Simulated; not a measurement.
# Al2SiSe6: what a guessed cell relaxes into, part 2 of 3

Aim: relax a trial structure of Al2SiSe6 and see where it ends.

DFT PBE, scalar-relativistic, plane waves, PAW. Earlier steps stand in the parts before.

## (3) Rough relaxation on the coarse mesh

Input file input.yaml:

```yaml
crystal:
  lattice:
    - [0.0, 4.9638404, 4.9638404]
    - [4.9638404, 0.0, 4.9638404]
    - [4.9638404, 4.9638404, 0.0]
  atoms:
    - { symbol: Al, position: [0.5, 0.5, 0.5] }
    - { symbol: Al, position: [0.75, 0.75, 0.75] }
    - { symbol: Si, position: [0.0, 0.0, 0.0] }
    - { symbol: Se, position: [0.41100521, 0.08899479, 0.08899479] }
    - { symbol: Se, position: [0.08899479, 0.41100521, 0.41100521] }
    - { symbol: Se, position: [0.08899479, 0.41100521, 0.08899479] }
    - { symbol: Se, position: [0.41100521, 0.08899479, 0.41100521] }
    - { symbol: Se, position: [0.08899479, 0.08899479, 0.41100521] }
    - { symbol: Se, position: [0.41100521, 0.41100521, 0.08899479] }
basis:
  ecutwfc: 420
kpoints:
  mp_grid: { grid: [4, 4, 4] }
hamiltonian:
  xc: pbe
scf:
  occupations: { method: gaussian, width: 0.1 }
  lower_state_search: "off"
output:
  forces: true
  stress: true
  eigenvalues: true
relax:
  adjacent_minimum: "off"
  f_tol: 0.04
  max_steps: 70
  cell: { stress_tol: 0.4 }
```

Launch:

```sh
> dft run input.yaml --threads 1 --pin off --max-ram 2560MiB --backend cpu --events-out ev --progress --plain --runs-dir out
```

The program printed:

```text
Warning: RAYON_NUM_THREADS=1 ignored (pool sized by the plan → 1); use --threads N
Engine: dft, x86_64-unknown-linux-gnu
Pseudopotentials: kind: paw
Pseudopotential: Al, paw, valence charge 3, recommended cutoff 420 eV (normal), Al.paw
Pseudopotential: Si, paw, valence charge 4, recommended cutoff 420 eV (normal), Si.paw
Pseudopotential: Se, paw, valence charge 16, recommended cutoff 420 eV (normal), Se.paw
Functional definition: PBE
  parameter kappa = 0.804
  parameter beta = 0.06672455060314922
  exchange = pbe_x(kappa = kappa, mu = beta*pi^2/3)
  correlation = pbe_c(beta = beta)
Crystal: 9 atoms, lattice volume = 244.615 Å³
Basis set: ecut = 420 eV, 4813 PW (Γ), exchange–correlation on 96×96×96 points (8 copies of the dense FFT grid, shifted against one another)
Bands: 64, of which v1, the nominal top of the filled ones, is band 53 counted from 1 (52 counted from 0)
Symmetry: 24 space group operations
Space group: F-43m (ITA 216), of the structure as read, at distance tolerance 6.3e-5 Å
k-points: 8 of 64 (time reversal used)
Non-local potential: Al, projectors of the file, l = 0: 2, l = 1: 2, l = 2: 1
Non-local potential: Si, projectors of the file, l = 0: 2, l = 1: 2, l = 2: 2
Non-local potential: Se, projectors of the file, l = 0: 2, l = 1: 2, l = 2: 3, l = 3: 1
PAW form: soft (Blöchl's): semilocal exchange-correlation on the pseudo side does not see the compensation charge
PAW one-centre angular grid: Al, 110 points (default); XC on 64 Gauss nodes
PAW one-centre angular grid: Si, 110 points (default); XC on 64 Gauss nodes
PAW one-centre angular grid: Se, 590 points (default); XC on 64 Gauss nodes
Initial density: superposition of atomic densities (neutral atoms: chi_scale 0, normalization atom), corrected by the library's trained network
Initial wavefunctions: pseudopotential atomic-orbital guess
Functional: x = pbe(κ = 0.804, μ = 0.2195149727645171), c = pbe(β = 0.06672455060314922)
SCF iter   1: F=—  HF=-34506.410653 eV  |F-HF|=—  |Δ(HF+E_count)|=         —  Δρ=6.28e-3  dr2=1.85e-1  ethr=1.77e-3  ⟨swp⟩=7.4  Hψ=2191  notcnv=0
preconditioner: auto → LDOS  [metal: Δε(μ)=0.093 eV  Ē_g=6.915 eV  σ=0.100 eV  W_gap=0.44  n_scr=58 (ndim 8)  ℏωp=14.6 eV  f_vac=0.010  D(μ)=4.35/eV (n_scr^D=26)  β→1.0]
SCF iter   2: F=—  HF=-34506.418628 eV  |F-HF|=—  |Δ(HF+E_count)|=   7.97e-3  Δρ=4.07e-3  dr2=1.35e-1  ethr=1.75e-4  ⟨swp⟩=3.1  Hψ=1091  notcnv=0  defer=14
preconditioner: auto → Kerker (q_TF=auto, 2.373 Å⁻¹)  [metal: Δε(μ)=0.102 eV  Ē_g=6.876 eV  σ=0.100 eV  W_gap=0.44  n_scr=58 (ndim 8)  ℏωp=14.6 eV  f_vac=0.002  D(μ)=5.77/eV (n_scr^D=26)  β→0.5]
SCF iter   3: F=—  HF=-34506.392327 eV  |F-HF|=—  |Δ(HF+E_count)|=   2.63e-2  Δρ=1.31e-3  dr2=8.74e-3  ethr=1.27e-4  ⟨swp⟩=2.0  Hψ=729  notcnv=0  defer=14
SCF iter   4: F=—  HF=-34506.393921 eV  |F-HF|=—  |Δ(HF+E_count)|=   1.59e-3  Δρ=2.72e-4  dr2=5.68e-4  ethr=8.25e-6  ⟨swp⟩=2.0  Hψ=635  notcnv=0  defer=14
SCF iter   5: F=—  HF=-34506.393988 eV  |F-HF|=—  |Δ(HF+E_count)|=   6.74e-5  Δρ=1.42e-4  dr2=1.23e-4  ethr=5.35e-7  ⟨swp⟩=3.0  Hψ=997  notcnv=0  defer=14
SCF iter   6: F=—  HF=-34506.393975 eV  |F-HF|=—  |Δ(HF+E_count)|=   1.38e-5  Δρ=4.68e-5  dr2=6.16e-6  ethr=1.16e-7  ⟨swp⟩=2.0  Hψ=916  notcnv=0  defer=14
SCF iter   7: F=—  HF=-34506.393939 eV  |F-HF|=—  |Δ(HF+E_count)|=   3.61e-5  Δρ=1.37e-5  dr2=8.43e-7  ethr=5.81e-9  ⟨swp⟩=2.0  Hψ=856  notcnv=0  defer=14
SCF iter   8: F=—  HF=-34506.393939 eV  |F-HF|=—  |Δ(HF+E_count)|=   8.83e-8  Δρ=6.29e-6  dr2=2.01e-7  ethr=7.95e-10  ⟨swp⟩=2.0  Hψ=922  notcnv=0  defer=14
SCF iter   9: F=-34506.393939 eV  HF=-34506.393939 eV  |F-HF|=1.75e-10  |Δ(HF+E_count)|=   3.14e-8  Δρ=1.35e-6  dr2=7.19e-9  ethr=9.43e-11  ⟨swp⟩=8.9  Hψ=1805  notcnv=0
SCF 1 converged in 9 iterations: F = -34506.393939 eV  dr2 = 7.19e-9
relax step   1: F+E_penalty+E_count = -34506.39393863 eV  Δ(F+E_penalty+E_count) = +0.000e0 eV  max|allowed force component| = 1.290e1 eV/Å  Δτ_max = 0.0000 Å  P = +22.688 GPa  Ω = 244.615 Å³  (9 SCF iters, dr2 threshold 1.00e-7 eV, accepted)
Crystal: 9 atoms, lattice volume = 244.060 Å³
Basis set: ecut = 420 eV, 4693 PW (Γ), exchange–correlation on 96×96×96 points (8 copies of the dense FFT grid, shifted against one another)
Initial density: handed on by an earlier stage of this run
Initial wavefunctions: those handed on with the density
iter 1 solved again at ethr=1.07e-3 eV; its pass at ethr=3.10e-3 eV (dr2=1.13e0 eV) is discarded
SCF iter   1: F=—  HF=-34515.665581 eV  |F-HF|=—  |Δ(HF+E_count)|=         —  Δρ=1.20e-2  dr2=1.15e0  ethr=1.07e-3  ⟨swp⟩=1.0  Hψ=2130  notcnv=0
preconditioner: auto → Resta (q_TF=auto, 2.374 Å⁻¹)  ε∞=5.3  [insulator: Δε(μ)=0.163 eV  Ē_g=7.627 eV  σ=0.100 eV  W_gap=0.73  n_scr=58 (ndim 8)  ℏωp=15.8 eV  f_vac=0.000  D(μ)=3.21/eV (n_scr^D=14)  ε∞_Penn≈5.3]
SCF iter   2: F=—  HF=-34515.560457 eV  |F-HF|=—  |Δ(HF+E_count)|=   1.05e-1  Δρ=6.14e-3  dr2=2.45e-1  ethr=1.07e-3  ⟨swp⟩=2.0  Hψ=599  notcnv=0
preconditioner: auto → Kerker (q_TF=auto, 2.374 Å⁻¹)  [metal: Δε(μ)=0.096 eV  Ē_g=7.578 eV  σ=0.100 eV  W_gap=0.45  n_scr=58 (ndim 8)  ℏωp=15.8 eV  f_vac=0.000  D(μ)=4.98/eV (n_scr^D=26)]
SCF iter   3: F=—  HF=-34515.547429 eV  |F-HF|=—  |Δ(HF+E_count)|=   1.30e-2  Δρ=1.50e-3  dr2=1.23e-2  ethr=2.31e-4  ⟨swp⟩=2.0  Hψ=648  notcnv=0  defer=9
SCF iter   4: F=—  HF=-34515.547049 eV  |F-HF|=—  |Δ(HF+E_count)|=   3.79e-4  Δρ=6.08e-4  dr2=2.93e-3  ethr=1.16e-5  ⟨swp⟩=3.0  Hψ=966  notcnv=0  defer=9
SCF iter   5: F=—  HF=-34515.546432 eV  |F-HF|=—  |Δ(HF+E_count)|=   6.17e-4  Δρ=2.84e-4  dr2=6.68e-4  ethr=2.76e-6  ⟨swp⟩=2.0  Hψ=921  notcnv=0  defer=9
SCF iter   6: F=—  HF=-34515.546318 eV  |F-HF|=—  |Δ(HF+E_count)|=   1.14e-4  Δρ=9.34e-5  dr2=1.13e-4  ethr=6.30e-7  ⟨swp⟩=2.0  Hψ=632  notcnv=0  defer=9
SCF iter   7: F=—  HF=-34515.546307 eV  |F-HF|=—  |Δ(HF+E_count)|=   1.07e-5  Δρ=2.69e-5  dr2=7.36e-6  ethr=1.07e-7  ⟨swp⟩=2.0  Hψ=533  notcnv=0  defer=9
SCF iter   8: F=-34515.546307 eV  HF=-34515.546307 eV  |F-HF|=5.05e-7  |Δ(HF+E_count)|=   3.46e-7  Δρ=9.41e-6  dr2=7.17e-7  ethr=8.49e-10  ⟨swp⟩=6.8  Hψ=1979  notcnv=0
SCF 2 converged in 8 iterations: F = -34515.546307 eV  dr2 = 7.17e-7
relax step   2: F+E_penalty+E_count = -34515.54630653 eV  Δ(F+E_penalty+E_count) = -9.152e0 eV  max|allowed force component| = 4.341e0 eV/Å  Δτ_max = 0.1942 Å  P = +4.591 GPa  Ω = 244.060 Å³  energy of the carried Pulay correction = +5.664e-5 eV  (8 SCF iters, dr2 threshold 9.00e-7 eV, accepted)
Crystal: 9 atoms, lattice volume = 216.377 Å³
Basis set: ecut = 420 eV, 4279 PW (Γ), exchange–correlation on 96×96×96 points (8 copies of the dense FFT grid, shifted against one another)
iter 1 solved again at ethr=2.55e-4 eV; its pass at ethr=3.10e-3 eV (dr2=2.70e-1 eV) is discarded
SCF iter   1: F=—  HF=-34518.533840 eV  |F-HF|=—  |Δ(HF+E_count)|=         —  Δρ=7.85e-3  dr2=2.71e-1  ethr=2.55e-4  ⟨swp⟩=1.0  Hψ=2246  notcnv=0
preconditioner: auto → Resta (q_TF=auto, 2.422 Å⁻¹)  ε∞=5.4  [insulator: Δε(μ)=0.195 eV  Ē_g=8.132 eV  σ=0.100 eV  W_gap=0.81  n_scr=58 (ndim 8)  ℏωp=17.1 eV  f_vac=0.000  D(μ)=2.10/eV (n_scr^D=14)  ε∞_Penn≈5.4]
SCF iter   2: F=—  HF=-34518.503827 eV  |F-HF|=—  |Δ(HF+E_count)|=   3.00e-2  Δρ=4.30e-3  dr2=7.79e-2  ethr=2.55e-4  ⟨swp⟩=1.0  Hψ=512  notcnv=0
SCF iter   3: F=—  HF=-34518.493105 eV  |F-HF|=—  |Δ(HF+E_count)|=   1.07e-2  Δρ=4.89e-4  dr2=1.03e-3  ethr=7.35e-5  ⟨swp⟩=2.0  Hψ=577  notcnv=0
SCF iter   4: F=—  HF=-34518.493177 eV  |F-HF|=—  |Δ(HF+E_count)|=   7.22e-5  Δρ=1.84e-4  dr2=2.21e-4  ethr=9.75e-7  ⟨swp⟩=2.0  Hψ=712  notcnv=0
SCF iter   5: F=—  HF=-34518.493080 eV  |F-HF|=—  |Δ(HF+E_count)|=   9.68e-5  Δρ=4.50e-5  dr2=1.13e-5  ethr=2.08e-7  ⟨swp⟩=2.0  Hψ=913  notcnv=0
SCF iter   6: F=-34518.493075 eV  HF=-34518.493075 eV  |F-HF|=4.09e-7  |Δ(HF+E_count)|=   5.17e-6  Δρ=2.06e-5  dr2=6.86e-7  ethr=8.49e-10  ⟨swp⟩=5.9  Hψ=2459  notcnv=0
SCF 3 converged in 6 iterations: F = -34518.493075 eV  dr2 = 6.86e-7
relax step   3: F+E_penalty+E_count = -34518.49307535 eV  Δ(F+E_penalty+E_count) = -2.947e0 eV  max|allowed force component| = 3.036e0 eV/Å  Δτ_max = 0.1615 Å  P = +1.925 GPa  Ω = 216.377 Å³  energy of the carried Pulay correction = +3.056e-3 eV  (6 SCF iters, dr2 threshold 9.00e-7 eV, accepted)
[... 12 lines left out ...]
relax step   4: F+E_penalty+E_count = -34520.87781287 eV  Δ(F+E_penalty+E_count) = -2.385e0 eV  max|allowed force component| = 1.729e0 eV/Å  Δτ_max = 0.1944 Å  P = +2.088 GPa  Ω = 192.103 Å³  energy of the carried Pulay correction = +6.001e-3 eV  (7 SCF iters, dr2 threshold 9.00e-7 eV, accepted)
[... 12 lines left out ...]
relax step   5: F+E_penalty+E_count = -34521.66539448 eV  Δ(F+E_penalty+E_count) = -7.876e-1 eV  max|allowed force component| = 5.568e-2 eV/Å  Δτ_max = 0.1984 Å  P = -2.204 GPa  Ω = 207.544 Å³  energy of the carried Pulay correction = +4.091e-3 eV  (7 SCF iters, dr2 threshold 9.00e-7 eV, accepted)
[... 11 lines left out ...]
relax step   6: F+E_penalty+E_count = -34521.74014069 eV  Δ(F+E_penalty+E_count) = -7.475e-2 eV  max|allowed force component| = 9.275e-2 eV/Å  Δτ_max = 0.0284 Å  P = -0.297 GPa  Ω = 198.231 Å³  energy of the carried Pulay correction = +5.227e-3 eV  (6 SCF iters, dr2 threshold 9.00e-7 eV, accepted)
[... 11 lines left out ...]
relax step   7: F+E_penalty+E_count = -34521.74317284 eV  Δ(F+E_penalty+E_count) = -3.032e-3 eV  max|allowed force component| = 1.386e-2 eV/Å  Δτ_max = 0.0099 Å  P = +0.022 GPa  Ω = 197.406 Å³  energy of the carried Pulay correction = +5.330e-3 eV  (6 SCF iters, dr2 threshold 5.38e-7 eV, accepted)
Basis set: ecut = 420 eV, 3839 PW (Γ), exchange–correlation on 90×90×90 points (8 copies of the dense FFT grid, shifted against one another)
Initial wavefunctions: pseudopotential atomic-orbital guess (no wavefunctions were taken with the density)
iter 1 solved again at ethr=2.75e-7 eV; its pass at ethr=3.10e-3 eV (dr2=2.91e-4 eV) is discarded
SCF iter   1: F=—  HF=-34521.740685 eV  |F-HF|=—  |Δ(HF+E_count)|=         —  Δρ=7.35e-5  dr2=1.31e-6  ethr=2.75e-7  ⟨swp⟩=2.4  Hψ=3028  notcnv=0
preconditioner: auto → Kerker (q_TF=auto, 2.460 Å⁻¹)  [metal: Δε(μ)=0.020 eV  Ē_g=8.251 eV  σ=0.100 eV  W_gap=0.11  n_scr=58 (ndim 8)  ℏωp=17.9 eV  f_vac=0.000  D(μ)=12.94/eV (n_scr^D=136)]
SCF iter   2: F=—  HF=-34521.740713 eV  |F-HF|=—  |Δ(HF+E_count)|=   2.78e-5  Δρ=4.30e-5  dr2=8.40e-7  ethr=1.23e-9  ⟨swp⟩=2.0  Hψ=936  notcnv=0
SCF iter   3: F=—  HF=-34521.740715 eV  |F-HF|=—  |Δ(HF+E_count)|=   2.69e-6  Δρ=1.67e-5  dr2=1.64e-7  ethr=7.92e-10  ⟨swp⟩=2.0  Hψ=668  notcnv=0
iter 4 did not close the SCF: its close was put off for the readings that it lacked (scf_convergence_deferred on its scf_iter line)
SCF iter   4: F=-34521.740716 eV  HF=-34521.740716 eV  |F-HF|=2.22e-9  |Δ(HF+E_count)|=   3.22e-7  Δρ=1.92e-6  dr2=5.48e-9  ethr=1.54e-10  ⟨swp⟩=2.0  Hψ=696  notcnv=0
iter 5 did not close the SCF: its close was put off for the readings that it lacked (scf_convergence_deferred on its scf_iter line)
SCF iter   5: F=-34521.740716 eV  HF=-34521.740716 eV  |F-HF|=2.40e-10  |Δ(HF+E_count)|=  5.53e-10  Δρ=2.77e-7  dr2=4.59e-10  ethr=5.17e-12  ⟨swp⟩=2.9  Hψ=965  notcnv=0
SCF iter   6: F=-34521.740716 eV  HF=-34521.740716 eV  |F-HF|=6.55e-11  |Δ(HF+E_count)|=  2.91e-11  Δρ=9.20e-8  dr2=4.16e-11  ethr=1.00e-12  ⟨swp⟩=2.6  Hψ=1563  notcnv=0
SCF 8 converged in 6 iterations: F = -34521.740716 eV  dr2 = 4.16e-11
relax step   8: F+E_penalty+E_count = -34521.74071569 eV  Δ(F+E_penalty+E_count) = +2.457e-3 eV  max|allowed force component| = 1.388e-2 eV/Å  Δτ_max = 0.0000 Å  P = +0.007 GPa  Ω = 197.406 Å³  stress off target by 7.38e-3 GPa  SCF on the basis re-selected at this cell (its energy is not comparable with the rows above)  (6 SCF iters)
basis re-selected at this cell: Δ(F+E_penalty+E_count) = +2.457e-3 eV, ΔP = -0.015 GPa vs the last step (what re-selecting the basis moved, of the pressure what is left beyond the Pulay correction that the steps carried, after the strain that the cell walked since its last selection, with what the two solves' SCF thresholds leave and, on support functions, any second-order correction that the steps lacked; it is no measure of the basis error at this ecutwfc). The dense FFT grid was sized anew with the basis: this SCF ran on 45×45×45 points, the steps before it on 48×48×48, so part of this shift can come from that change (see relax.cell in the input reference). This SCF's stress stands 7.38e-3 GPa from its target on what of the cell is left free (relax.cell.stress_tol is 4.00e-1 GPa) and its largest allowed force component is 1.39e-2 eV/Å (relax.f_tol is 4.00e-2 eV/Å): within both
SCF converged after 6 iterations
Free energy (F): -34521.740716 eV
Harris-Foulkes:  -34521.740716 eV  (|F-HF|=6.55e-11)
Internal energy: -34521.676019 eV  (E = F + TS)
E sigma→0 (E₀):  -34521.708367 eV
Entropy (-TS):   -0.064697 eV (-7.189 meV/atom)
Fermi energy:    8.047707 eV
--- Per-component energies (eV) ---
  E_band       = -2258.417468
  E_kinetic    = 781.089553
  E_local      = -15362.133703  (includes V_loc(G=0)·N_el)
  E_nonlocal   = -3521.964723
  E_hartree    = 7614.961692
  E_xc         = -752.969128
  E_vxc        = -684.428090  (∫ρ·V_xc dr)
  E_paw        = -12916.256515  (= ΣΔE_a)
  E_vpaw       = 1299.100237  (= ΣTr[D̂ρ^β])
  E_aug_tail   = -0.003524  (compensation charges beyond the density's cutoff)
  E_ewald      = -10364.399671
  E_smearing   = -0.064697  (= −TS)
  E_closure    = 0.000000  (closes the sum)
  Σ components = -34521.740716   (vs F -34521.740716, Δ=0.00e0)
--- Forces (eV/Å), atoms counted from 1 ---
  atom   1  Al     0.00000000    -0.00000000     0.00000000
  atom   2  Al    -0.00000000     0.00000000    -0.00000000
  atom   3  Si     0.00000000    -0.00000000     0.00000000
  atom   4  Se     0.01387779    -0.00000000    -0.00000000
  atom   5  Se    -0.01387779     0.00000000     0.00000000
  atom   6  Se    -0.00000000     0.01387779    -0.00000000
  atom   7  Se     0.00000000    -0.01387779     0.00000000
  atom   8  Se    -0.00000000     0.00000000     0.01387779
  atom   9  Se     0.00000000    -0.00000000    -0.01387779
  max |Σ_I F_I| component: 1.79e-17 eV/Å
--- Stress (GPa, compression-positive) ---
        0.007384       0.000000       0.000000
        0.000000       0.007384      -0.000000
        0.000000      -0.000000       0.007384
  P = ⅓ Tr σ = 0.0074 GPa (0.074 kbar)
--- Band table (eV; the first three rows and the last of 8) ---
  k-point 0: bands = ["-39.6399", "-39.6382", "-39.6382", "-39.6382", "-39.6373", "-39.6373", "-39.6334", "-39.6334", "-39.6323", "-39.6323", "-39.6323", "-39.6290", "-39.6215", "-39.6215", "-39.6215", "-39.6160", "-39.6160", "-39.6160", "-39.6010", "-39.5990", "-39.5990", "-39.5990", "-39.5969", "-39.5969", "-39.5969", "-39.5968", "-39.5968", "-39.5926", "-39.5926", "-39.5926", "-6.5349", "-4.5102", "-4.5102", "-4.5102", "-3.5471", "-3.5471", "0.7808", "1.6031", "2.9200", "2.9200", "2.9200", "3.1140", "3.1140", "3.1140", "4.9628", "7.2870", "7.2870", "7.2870", "7.8841", "7.8841", "7.8841", "8.4823", "8.4823", "9.3522", "9.3522", "9.3522", "10.6916", "11.4449", "11.4449", "11.4449", "12.9155", "12.9155", "13.2456", "13.2456"]
  k-point 1: bands = ["-39.6397", "-39.6383", "-39.6381", "-39.6381", "-39.6374", "-39.6374", "-39.6333", "-39.6333", "-39.6324", "-39.6324", "-39.6320", "-39.6292", "-39.6215", "-39.6212", "-39.6212", "-39.6164", "-39.6164", "-39.6160", "-39.6007", "-39.5990", "-39.5987", "-39.5987", "-39.5971", "-39.5969", "-39.5969", "-39.5967", "-39.5967", "-39.5929", "-39.5929", "-39.5927", "-6.3196", "-4.9196", "-4.4138", "-4.4138", "-3.7287", "-3.7287", "1.0521", "1.3840", "2.7359", "3.3180", "3.3180", "3.6159", "3.6159", "3.8940", "5.5758", "6.4618", "6.4618", "7.0730", "7.5018", "7.5054", "7.5054", "7.9798", "7.9798", "8.9146", "8.9146", "8.9712", "9.9728", "11.2155", "11.2155", "11.6395", "11.9997", "13.1532", "13.1532", "13.6038"]
  k-point 2: bands = ["-39.6396", "-39.6385", "-39.6380", "-39.6380", "-39.6374", "-39.6374", "-39.6332", "-39.6332", "-39.6325", "-39.6325", "-39.6317", "-39.6295", "-39.6214", "-39.6208", "-39.6208", "-39.6168", "-39.6168", "-39.6160", "-39.6004", "-39.5991", "-39.5984", "-39.5984", "-39.5974", "-39.5970", "-39.5970", "-39.5966", "-39.5966", "-39.5933", "-39.5933", "-39.5927", "-5.8277", "-5.5829", "-4.2170", "-4.2170", "-4.0057", "-4.0057", "0.7902", "1.9428", "2.8330", "3.8806", "3.9885", "3.9885", "4.3385", "4.3385", "5.8505", "5.8505", "5.9091", "5.9091", "6.2723", "7.6634", "7.9226", "8.3219", "8.3219", "8.3722", "8.3977", "8.4879", "8.4879", "10.0927", "11.0347", "11.0347", "12.6035", "13.0409", "13.0409", "13.0899"]
  k-point 7: bands = ["-39.6395", "-39.6382", "-39.6382", "-39.6382", "-39.6375", "-39.6374", "-39.6332", "-39.6330", "-39.6322", "-39.6321", "-39.6321", "-39.6296", "-39.6214", "-39.6205", "-39.6205", "-39.6170", "-39.6170", "-39.6162", "-39.6002", "-39.5986", "-39.5985", "-39.5985", "-39.5974", "-39.5973", "-39.5969", "-39.5965", "-39.5965", "-39.5937", "-39.5936", "-39.5927", "-5.6169", "-5.2938", "-4.7524", "-4.7249", "-3.9124", "-3.8057", "0.8448", "2.7729", "2.8986", "3.4875", "4.2074", "4.2245", "5.0175", "5.0445", "5.2539", "5.5810", "5.7690", "6.1218", "6.6162", "7.0424", "7.1753", "7.5133", "7.6648", "8.0344", "8.0949", "8.3728", "9.4272", "9.4608", "10.4370", "11.0715", "11.0720", "12.1689", "14.2636", "15.1340"]
--- Relaxed structure (7 steps of the walk, 7 accepted, 1 SCFs on fresh bases) ---
  F+E_penalty+E_count = -34521.74071569 eV   max|allowed force component| = 1.388e-2 eV/Å   (the final SCF, on the basis selected at the relaxed cell)
  cell:  # Å, volume = 197.4064 Å³
    - [-8.559964106642077e-34, 4.621437070829686, 4.621437070829686]
    - [4.621437070829686, -3.708151732510752e-33, 4.621437070829686]
    - [4.621437070829686, 4.621437070829686, -2.0394067151525253e-33]
  atoms:
    - { symbol: Al, position: [0.5, 0.5, 0.5] }
    - { symbol: Al, position: [0.75, 0.75, 0.75] }
    - { symbol: Si, position: [1.55320910709629e-18, 9.319254642577698e-19, -9.319254642577752e-19] }
    - { symbol: Se, position: [0.48453807880874933, 0.015461921191250644, 0.015461921191250672] }
    - { symbol: Se, position: [0.01546192119125056, 0.48453807880874944, 0.48453807880874944] }
    - { symbol: Se, position: [0.015461921191250644, 0.48453807880874933, 0.015461921191250672] }
    - { symbol: Se, position: [0.48453807880874944, 0.01546192119125056, 0.48453807880874944] }
    - { symbol: Se, position: [0.015461921191250654, 0.015461921191250654, 0.48453807880874933] }
    - { symbol: Se, position: [0.48453807880874944, 0.48453807880874944, 0.01546192119125056] }
```

Wall time 61 s (1 thread of Intel Xeon at 2.80GHz (Skylake/Cascade Lake), shared host); peak memory 0.57 GiB.

Relaxation path:

| step | energy from step 1 (eV/cell) | largest force component (eV/Å) | pressure (GPa) | volume (Å³) |
| --- | --- | --- | --- | --- |
| 1 | 0.0000 | 12.9014 | 22.69 | 244.62 |
| 2 | -9.1524 | 4.3407 | 4.59 | 244.06 |
| 3 | -12.0991 | 3.0363 | 1.93 | 216.38 |
| 4 | -14.4839 | 1.7293 | 2.09 | 192.10 |
| 5 | -15.2715 | 0.0557 | -2.20 | 207.54 |
| 6 | -15.3462 | 0.0927 | -0.30 | 198.23 |
| 7 | -15.3492 | 0.0139 | 0.02 | 197.41 |
| 8 | -15.3468 | 0.0139 | 0.01 | 197.41 |

Step 1 is the start. Step 8 repeats the geometry before it on a plane-wave basis chosen anew for that cell, so its energy need not be comparable with the rows above.

Lengths and angles in the start's conventional setting:

|  | before | after | change |
| --- | --- | --- | --- |
| a (Å) | 9.928 | 9.243 | -6.9 % |
| b (Å) | 9.928 | 9.243 | -6.9 % |
| c (Å) | 9.928 | 9.243 | -6.9 % |
| volume (Å³/atom) | 27.18 | 21.93 | -19.3 % |
| shortest distance (Å) | 2.260 | 2.454 | +8.5 % |
| space group (0.01 Å) | F-43m | F-43m | same |

Forces and stress were held to the start's 24 operations: a distortion of lower symmetry was not tested.

(Part 2 of 3 ends here.)
